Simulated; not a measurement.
# PaS (WC type): the equilibrium volume

Aim: the volume at which the pressure of PaS (WC type) vanishes. The start comes from a prototype table, not from a measured structure.

Computed with an electronic-structure code (DFT PBE, scalar-relativistic, plane waves, PAW, unless a step's input says otherwise).

1 further run of the same task is left out (it didn't finish).

**1. The structure to begin with**

Symmetry: P-6m2, No. 187, hexagonal system. Conventional cell: a = 3.811 Å, b = 3.811 Å, c = 3.720 Å, α = 90.00°, β = 90.00°, γ = 120.00°. Pa (site symmetry -6m2) is surrounded by 6 S at 2.88 Å. S (site symmetry -6m2) has 6 Pa at 2.88 Å as nearest neighbours.

Coordinates:

```
CELL_PARAMETERS angstrom
3.81132 0.00000 0.00000
-1.90566 3.30070 0.00000
0.00000 0.00000 3.71966
ATOMIC_POSITIONS crystal
Pa 0.00000 0.00000 0.00000
S 0.66667 0.33333 0.50000
```

Starting moments: Pa 2.00 μB.

**2. The first run (PBE, 6×6×6 mesh)**

Contents of input.yaml:

```yaml
crystal:
  lattice:
    - [3.8113163465, 0.0, 0.0]
    - [-1.9056581732, 3.3006967779, 0.0]
    - [0.0, 0.0, 3.7196559258]
  atoms:
    - { symbol: Pa, position: [0.0, 0.0, 0.0], spin: 2.0 }
    - { symbol: S, position: [0.6666666667, 0.3333333333, 0.5] }
basis:
  ecutwfc: 420
  ecutrho_ratio: 4
kpoints:
  mp_grid: { grid: [6, 6, 6] }
hamiltonian:
  xc: pbe
scf:
  occupations: { method: gaussian, width: 0.05 }
output:
  forces: true
  stress: true
  eigenvalues: true
  populations: true
magnetization:
  spin_polarized: true
```

Command:

```
> dft run input.yaml --threads 2 --pin off --max-ram 2662MiB --backend cpu --events-out ev --progress --plain --runs-dir out
```

Standard output, cut to the lines that bear on the results:

```text
Warning: RAYON_NUM_THREADS=2 ignored (pool sized by the plan → 2); use --threads N
Pa: projections on atomic orbitals take those of the free atom [Xe 4f14 5d10] 5f2 6s2 6p6 6d1 7s2, of charge +0.00 (hamiltonian.pseudopotentials.projection_atoms); the dataset's partial waves leave at most 6.5e-5 of an orbital's norm unspanned inside its sphere
band count auto-derived: 19 (N_el = 19.0; filled up to band 10; 15 by the electrons, moments and atoms)
[...]
Pseudopotentials: kind: paw
Pseudopotential: Pa, paw, valence charge 13, recommended cutoff 420 eV (normal), Pa.paw
Pseudopotential: S, paw, valence charge 6, recommended cutoff 420 eV (normal), S.paw
Functional definition: PBE
[...]
Crystal: 2 atoms, lattice volume = 46.793 Å³
[...]
--- Forces (eV/Å), atoms counted from 1 ---
  atom   1  Pa    -0.00000000     0.00000000     0.00000000
  atom   2  S     -0.00000000     0.00000000     0.00000000
[...]
--- Stress (GPa, compression-positive) ---
       -8.251603       0.000000       0.000000
        0.000000      -8.251603       0.000000
        0.000000       0.000000      -3.806459
  P = ⅓ Tr σ = -6.7699 GPa (-67.699 kbar)
--- Band table (eV; the first three rows and the last of 56) ---
  k-point 0 ↑: bands = ["-28.1032", "-4.4310", "-4.2612", "-4.2612", "-0.3183", "10.3018", "10.3018", "10.9817", "11.9649", "13.4866", "14.5887", "14.5887", "14.5933", "14.5933", "15.4257", "15.8557", "16.2141", "18.0196", "18.0196"]
[...]
--- Löwdin populations: 2 sites ---
  site symbol       q [e]    m [muB]
     0     Pa     13.1236     0.3249
     1      S      5.8002    -0.0145
  spilling = 0.004014 (of n_electrons = 19.000000)
```

Wall time 35 s (2 threads of an x86-64 CPU, shared host); peak memory 0.41 GiB.

Read off: volume 23.397 Å³/atom, pressure -6.77 GPa, no gap, moments in the atoms' spheres Pa 0.24 μB.

**3. Shape and atoms relaxed at this volume (PBE, 6×6×6 mesh)**

Changes to input.yaml since step 2:

```diff
@@ -6,3 +6,3 @@
   atoms:
-    - { symbol: Pa, position: [0.0, 0.0, 0.0], spin: 2.0 }
+    - { symbol: Pa, position: [0.0, 0.0, 0.0], spin: 0.26 }
     - { symbol: S, position: [0.6666666667, 0.3333333333, 0.5] }
@@ -17,2 +17,3 @@
   occupations: { method: gaussian, width: 0.05 }
+  lower_state_search: "off"
 output:
@@ -24 +25,11 @@
   spin_polarized: true
+relax:
+  f_tol: 0.04
+  max_steps: 40
+  cell: { stress_tol: 0.4, fix: [volume] }
+checkpoint:
+  read: start.run
+  write: ck
+  compress: false
+  write_wavefunctions: false
+  write_every: 100000
```

It reads its starting density from start.run, saved by an earlier run on this cell.

Command:

```
> dft run input.yaml --threads 2 --pin off --max-ram 2662MiB --backend cpu --events-out ev --progress --plain --runs-dir out
```

Standard output:

```text
Warning: checkpoint.read: spin seed differs: saved 3a86ac3deae6…, current a4aada479641…; the loaded state replaces the seed-built initial guess (but the starting_ns of a DFT+U solve that opens without the state's occupation matrices), so the run may converge into the producing seed's basin, or, where the symmetry group that follows from this deck's starting moments and starting_ns does not hold the saved magnetisation, lose that magnetisation at its first build. Where atoms have moved since the state was saved, this difference can also decide whether moments are moved with them. A self-consistent run of this deck without the state starts from its starting moments and, under a DFT+U term, its starting_ns
Warning: RAYON_NUM_THREADS=2 ignored (pool sized by the plan → 2); use --threads N
Pa: projections on atomic orbitals take those of the free atom [Xe 4f14 5d10] 5f2 6s2 6p6 6d1 7s2, of charge +0.00 (hamiltonian.pseudopotentials.projection_atoms); the dataset's partial waves leave at most 6.5e-5 of an orbital's norm unspanned inside its sphere
band count auto-derived: 19 (N_el = 19.0; filled up to band 10; 14 by the electrons, moments and atoms)
Engine: dft, x86_64-unknown-linux-gnu
[... 4 set-up lines as earlier in the session ...]
  parameter kappa = 0.804
  parameter beta = 0.06672455060314922
  exchange = pbe_x(kappa = kappa, mu = beta*pi^2/3)
  correlation = pbe_c(beta = beta)
Crystal: 2 atoms, lattice volume = 46.793 Å³
Basis set: ecut = 420 eV, 901 PW (Γ), exchange–correlation on 54×54×50 points (8 copies of the dense FFT grid, shifted against one another)
Bands: 19, of which v1, the nominal top of the filled ones, is band 10 counted from 1 (9 counted from 0)
Symmetry: 12 space group operations
Space group: P-6m2 (ITA 187), of the structure as read, at distance tolerance 3.6e-5 Å
Magnetic group: BNS 187.209 (UNI 1439), of the structure as read, at distance tolerance 3.6e-5 Å
k-points: 28 of 216 (time reversal used)
Non-local potential: Pa, projectors of the file, l = 0: 3, l = 1: 2, l = 2: 2, l = 3: 3
Non-local potential: S, projectors of the file, l = 0: 2, l = 1: 2, l = 2: 2
PAW form: soft (Blöchl's): semilocal exchange-correlation on the pseudo side does not see the compensation charge
PAW one-centre angular grid: Pa, 590 points (default); XC on 64 Gauss nodes
PAW one-centre angular grid: S, 110 points (default); XC on 64 Gauss nodes
Initial density: read from a saved state, or passed on in memory by an earlier SCF of this step, an earlier step, the calling program or the single point that the run made first
Stability of the state it starts from, as read at its close in the collinear treatment: not read negative (Ritz values of 1 − χ₀K, real part plus size of imaginary part, from 0.18 to 0.19, by its mixing steps under the symmetry group of the SCF that read it); its run was given moments
Starting moments: Σ|m| = 0.26 μB on 1 of 2 sites; this step starts from the density that it was given
Initial wavefunctions: pseudopotential atomic-orbital guess
Functional: x = pbe(κ = 0.804, μ = 0.2195149727645171), c = pbe(β = 0.06672455060314922)
iter 1 solved again at ethr=6.67e-7 eV; its pass at ethr=3.10e-3 eV (dr2=1.27e-4 eV) is discarded
SCF iter   1: F=—  HF=-14552.400787 eV  |F-HF|=—  |Δ(HF+E_count)|=         —  Δρ=9.42e-7 (↑9.42e-7 ↓9.12e-7)  dr2=1.20e-9  dr2_m=5.44e-12  M=0.313 μB ∫|m|=0.328 μB  β_m=0.30  ethr=6.67e-7  ⟨swp⟩=3.1  Hψ=8058  notcnv=0
eigensolver tolerance schedule: the retry pair's looser diagonalisation over-reported the residual by 105810.98 of it (diagonalisation noise at an unbounded share of the residual, at the tolerance the schedule requests for it); recorded, not acted on — ethr = c·dr2/N_el stays at c = 1.0e-1
preconditioner: auto → none  [metal: Δε(μ)=0.015 eV  Ē_g=11.713 eV  σ=0.050 eV  W_gap=0.16  n_scr=8 (ndim 8)  ℏωp=22.4 eV  f_vac=0.000  D(μ)=3.19/eV (n_scr^D=28)]
SCF iter   2: F=—  HF=-14552.400789 eV  |F-HF|=—  |Δ(HF+E_count)|=   2.31e-6  Δρ=3.68e-7 (↑3.68e-7 ↓2.60e-7)  dr2=1.52e-10  dr2_m=7.51e-12  M=0.313 μB ∫|m|=0.328 μB  β_m=0.27  ethr=6.30e-12  ⟨swp⟩=6.8  Hψ=4752  notcnv=0
SCF iter   3: F=-14552.400789 eV  HF=-14552.400789 eV  |F-HF|=0.00e0  |Δ(HF+E_count)|=  3.09e-11  Δρ=2.17e-7 (↑2.02e-7 ↓2.17e-7)  dr2=2.91e-11  dr2_m=4.34e-12  M=0.313 μB ∫|m|=0.328 μB  ethr=1.00e-12  ⟨swp⟩=1.0  Hψ=2407  notcnv=0
SCF 1 converged in 3 iterations: F = -14552.400789 eV  dr2 = 2.91e-11
relax step   1: F+E_penalty+E_count = -14552.40078946 eV  Δ(F+E_penalty+E_count) = +0.000e0 eV  max|allowed force component| = 5.551e-17 eV/Å  Δτ_max = 0.0000 Å  P = -6.770 GPa  Ω = 46.793 Å³  fix = [volume]  reactions: volume -6.770 GPa  (3 SCF iters, dr2 threshold 1.00e-7 eV, accepted)
[... 22 lines left out ...]
relax step   2: F+E_penalty+E_count = -14552.42819726 eV  Δ(F+E_penalty+E_count) = -2.741e-2 eV  max|allowed force component| = 2.776e-17 eV/Å  Δτ_max = 0.0000 Å  P = -7.537 GPa  Ω = 46.793 Å³  energy of the carried Pulay correction = -1.948e-5 eV  fix = [volume]  reactions: volume -7.537 GPa  (13 SCF iters, dr2 threshold 2.00e-7 eV, accepted)
[... 11 lines left out ...]
relax step   3: F+E_penalty+E_count = -14552.42828884 eV  Δ(F+E_penalty+E_count) = -9.158e-5 eV  max|allowed force component| = 2.776e-17 eV/Å  Δτ_max = 0.0000 Å  P = -7.538 GPa  Ω = 46.793 Å³  fix = [volume]  reactions: volume -7.538 GPa  stress off target by 2.51e-1 GPa on what of the cell is left free  SCF on the basis re-selected at this cell (its energy is not comparable with the rows above)  (5 SCF iters)
basis re-selected at this cell: Δ(F+E_penalty+E_count) = -9.158e-5 eV, ΔP = -0.001 GPa vs the last step (what re-selecting the basis moved, of the pressure what is left beyond the Pulay correction that the steps carried, after the strain that the cell walked since its last selection, with what the two solves' SCF thresholds leave and, on support functions, any second-order correction that the steps lacked; it is no measure of the basis error at this ecutwfc). The dense FFT grid was sized anew with the basis: this SCF ran on 25×25×27 points, the steps before it on 27×27×25, so part of this shift can come from that change (see relax.cell in the input reference). This SCF's stress stands 2.51e-1 GPa from its target on what of the cell is left free (relax.cell.stress_tol is 4.00e-1 GPa) and its largest allowed force component is 2.78e-17 eV/Å (relax.f_tol is 4.00e-2 eV/Å): within both
SCF converged after 5 iterations
Magnetization: 0.6247 μB (9.8123 up, 9.1877 down)
Absolute magnetization: 0.6526 μB (∫|ρ↑−ρ↓|, with the PAW one-centre terms)
Spin contamination: 0.0017 ħ² per cell (⟨S²⟩ above its minimum at these occupations)
Per-site moments (μB) at R_I (Å): [(0.4674104424630373, 1.1971789101995958), (-0.007218687776413298, 1.1971789101995958)]
Free energy (F): -14552.428289 eV
Harris-Foulkes:  -14552.428289 eV  (|F-HF|=3.27e-11)
Internal energy: -14552.423333 eV  (E = F + TS)
E sigma→0 (E₀):  -14552.425811 eV
Entropy (-TS):   -0.004956 eV (-2.478 meV/atom)
Fermi energy:    14.268453 eV
--- Per-component energies (eV) ---
  E_band       = 16.338964
  E_kinetic    = 353.189989
  E_local      = -490.698447  (includes V_loc(G=0)·N_el)
  E_nonlocal   = 221.387139
  E_hartree    = 152.700807
  E_xc         = -330.926508
  E_vxc        = -264.146075  (∫ρ·V_xc dr)
  E_paw        = -13062.803182  (= ΣΔE_a)
  E_vpaw       = -108.795021  (= ΣTr[D̂ρ^β])
  E_aug_tail   = 0.000005  (compensation charges beyond the density's cutoff)
  E_ewald      = -1395.273137
  E_smearing   = -0.004956  (= −TS)
  E_closure    = 0.000000  (closes the sum)
  Σ components = -14552.428289   (vs F -14552.428289, Δ=0.00e0)
--- Forces (eV/Å), atoms counted from 1 ---
  atom   1  Pa    -0.00000000    -0.00000000     0.00000000
  atom   2  S      0.00000000    -0.00000000     0.00000000
  max |Σ_I F_I| component: 2.41e-16 eV/Å
--- Stress (GPa, compression-positive) ---
       -7.412036      -0.000000       0.000000
        0.000000      -7.412036      -0.000000
        0.000000      -0.000000      -7.788928
  P = ⅓ Tr σ = -7.5377 GPa (-75.377 kbar)
--- Band table (eV; the first three rows and the last of 56) ---
  k-point 0 ↑: bands = ["-28.1873", "-4.7055", "-4.1891", "-4.1891", "-0.2575", "10.6807", "10.6807", "10.8170", "11.7448", "13.4934", "14.4870", "14.4870", "14.6489", "14.6489", "15.4511", "15.5837", "16.3208", "17.6315", "17.6315"]
  k-point 1 ↑: bands = ["-28.1817", "-5.0120", "-4.1725", "-4.1725", "0.2158", "9.6334", "10.6690", "10.6690", "12.6042", "13.6093", "14.5259", "14.5259", "14.7152", "14.7152", "15.4519", "15.6355", "16.5032", "16.5032", "17.0910"]
  k-point 2 ↑: bands = ["-28.1706", "-5.5125", "-4.1391", "-4.1391", "1.1207", "8.1672", "10.6290", "10.6290", "13.5433", "13.8872", "14.6456", "14.6456", "14.9137", "14.9137", "15.4537", "15.5363", "15.5363", "15.9991", "18.0592"]
  k-point 27 ↓: bands = ["-27.8029", "-4.8073", "-4.7546", "-4.6650", "0.4308", "8.2407", "9.8162", "11.0305", "14.4146", "14.6930", "14.7661", "14.9930", "15.0079", "15.2863", "15.3831", "15.9448", "18.5006", "19.4181", "20.0883"]
--- Relaxed structure (2 steps of the walk, 2 accepted, 1 SCFs on fresh bases) ---
  F+E_penalty+E_count = -14552.42828884 eV   max|allowed force component| = 2.776e-17 eV/Å   (the final SCF, on the basis selected at the relaxed cell)
  cell:  # Å, volume = 46.7933 Å³
    - [3.7206431922156704, -2.8180732238248986e-11, 0.0]
    - [-1.86032159608343, 3.2221715228904895, 0.0]
    - [0.0, 0.0, 3.903163259131255]
  atoms:
    - { symbol: Pa, position: [-3.700743415524894e-17, -4.979131164653467e-33, 0.0] }
    - { symbol: S, position: [0.6666666666666665, 0.3333333333333333, 0.5] }
--- Löwdin populations: 2 sites ---
  site symbol       q [e]    m [muB]
     0     Pa     13.0899     0.6429
     1      S      5.8365    -0.0253
  spilling = 0.003872 (of n_electrons = 19.000000)
```

Run time: 46 s. Hardware: 2 threads of an x86-64 CPU, shared host; peak memory 0.39 GiB.

Relaxation path:

```tsv
step	energy from step 1 (meV/atom)	largest force component (eV/Å)	pressure (GPa)	volume (Å³/atom)
1	0.0	0.000	-6.77	23.397
2	-13.7	0.000	-7.54	23.397
3	-13.7	0.000	-7.54	23.397
```

Step 1 is the start. Step 3 repeats the geometry before it on a plane-wave basis chosen anew for the final cell, which leaves the energy as it was.

This gives: volume 23.397 Å³/atom, pressure -7.54 GPa, metallic, moments in the atoms' spheres Pa 0.47 μB.

[end of part 1 of 2]
